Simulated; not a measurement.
# TiReSi: the cost of one run

Computed with an electronic-structure code (DFT PBE, scalar-relativistic, plane waves, PAW, unless a step's input says otherwise).

## (1) Starting point

The structure is hexagonal, space group P-62m (No. 189). Conventional cell: a = 6.778 Å, b = 6.778 Å, c = 3.236 Å, α = 90.00°, β = 90.00°, γ = 120.00°. Ti (site symmetry m2m) has 5 Si at 2.62 to 2.73 Å and 6 Re at 2.78 to 2.90 Å in its first shell of neighbours. Si (site symmetry -6) is surrounded by 3 Re at 2.53 Å and 6 Ti at 2.62 Å. Si (site symmetry -62m) has 6 Re at 2.40 Å and 3 Ti at 2.73 Å in its first shell of neighbours. Re (site symmetry m2m) is surrounded by 4 Si at 2.40 to 2.53 Å.

Structure file:

```xyz
9
Lattice="6.7779 0.0000 0.0000 -3.3889 5.8698 0.0000 0.0000 0.0000 3.2357" Properties=species:S:1:pos:R:3 pbc="T T T"
Ti    1.3667    2.3672    1.6179
Ti    4.0445    0.0000    1.6179
Ti   -2.0222    3.5026    1.6179
Si    3.3889    1.9566    0.0000
Si    0.0000    3.9132    0.0000
Si    0.0000    0.0000    1.6179
Re    2.4997    4.3296    0.0000
Re    1.7785    0.0000    0.0000
Re   -0.8893    1.5403    0.0000
```

This is candidate A: structure listed in a database for this formula (P-62m, No. 189).

(A quick probe on a coarse mesh, which set the mesh and smearing, is not shown.)

## (3) Relaxing cell and atoms (candidate A)

The input, input.yaml:

```yaml
crystal:
  lattice:
    - [6.777876329, 0.0, 0.0]
    - [-3.3889381645, 5.8698130846, 0.0]
    - [0.0, 0.0, 3.23571294]
  atoms:
    - { symbol: Ti, position: [0.40328177, 0.40328177, 0.5] }
    - { symbol: Ti, position: [0.59671823, 0.0, 0.5] }
    - { symbol: Ti, position: [0.0, 0.59671823, 0.5] }
    - { symbol: Si, position: [0.66666667, 0.33333333, 0.0] }
    - { symbol: Si, position: [0.33333333, 0.66666667, 0.0] }
    - { symbol: Si, position: [0.0, 0.0, 0.5] }
    - { symbol: Re, position: [0.73759801, 0.73759801, 0.0] }
    - { symbol: Re, position: [0.26240199, 0.0, 0.0] }
    - { symbol: Re, position: [0.0, 0.26240199, 0.0] }
basis:
  ecutwfc: 420
kpoints:
  mp_grid: { grid: [6, 6, 12] }
hamiltonian:
  xc: pbe
scf:
  occupations: { method: gaussian, width: 0.1 }
output:
  forces: true
  stress: true
  eigenvalues: true
relax:
  adjacent_minimum: "off"
  f_tol: 0.01
  max_steps: 80
  cell: { stress_tol: 0.05 }
```

Command:

```bash
dft run input.yaml --threads 1 --pin off --max-ram 2560MiB --backend cpu --events-out ev --progress --plain --runs-dir out
```

Q: Estimate wall time and peak memory on 1 thread of Arm Neoverse N1, shared host.

About 6.7 min, with a peak of 0.57 GiB.
